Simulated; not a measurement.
**AsH3+ (doublet): inputs that go wrong at scale of all distances = 1.000**

1 input is run for AsH3+ (doublet) as typed; the log has to tell whether the result can be used and what must change.

Method: the settings change from run to run; program: unnamed code, Gaussian basis.

30 further runs of the same task are left out: 1 for a known fault of the program, 28 that didn't finish, 1 set aside as unsound or not needed.

## Step 1: The geometry

The geometry derives from a PBE0/def2-TZVP stationary point (not a proven minimum). All distances are scaled together. No spin-orbit coupling is included. 

4 atoms, charge 1, spin multiplicity 2.

Atoms are counted from 1 here; the program's logs count them from 0.

Bond lengths: As1–H2 1.497 Å, As1–H3 1.497 Å, As1–H4 1.497 Å. Angles: H2–As1–H3 112.5°, H2–As1–H4 112.5°, H3–As1–H4 112.5°.

## Step 2: Attempt 1

File in.yaml:

```yaml
crystal:
  periodic: [false, false, false]
  atoms:
    - {symbol: As, position_ang: [0.000054, -0.000013, -0.016190]}
    - {symbol: H, position_ang: [1.436166, 0.013750, 0.405932]}
    - {symbol: H, position_ang: [-0.731713, 1.238539, 0.397694]}
    - {symbol: H, position_ang: [-0.708471, -1.251307, 0.399802]}
basis:
  gaussian: {orbitals: def2-SVPD}
total_charge: 1
magnetization: {spin_polarized: false, initial_magnetization: 1}
correlation: {method: sc_nevpt2, electrons: outside_noble_gas, active_space: {window: {electrons: 3, orbitals: 3}, states: [{multiplicity: 2, weights: [1, 1]}], root: 2}}
```

Command:

```
dft run in.yaml --threads 1 --pin off --events-out ev --progress --plain --max-ram 2393MiB
```

The program printed:

```text
Error: the active space averages no state 2, counted from zero
```

Run time: 0.1 s. Hardware: 1 thread of Intel Xeon at 2.50GHz, shared host.

**Diagnosis.** The run was refused. The root asked for lies beyond the states averaged. To mend it, average more states or name a lower root.

## Step 3: How the runs ended

```tsv
attempt	level	ended	cause	time
1	NEVPT2(3,3)/def2-SVPD	refused	the root asked for lies beyond the states averaged	0.1 s
```

1 refused.
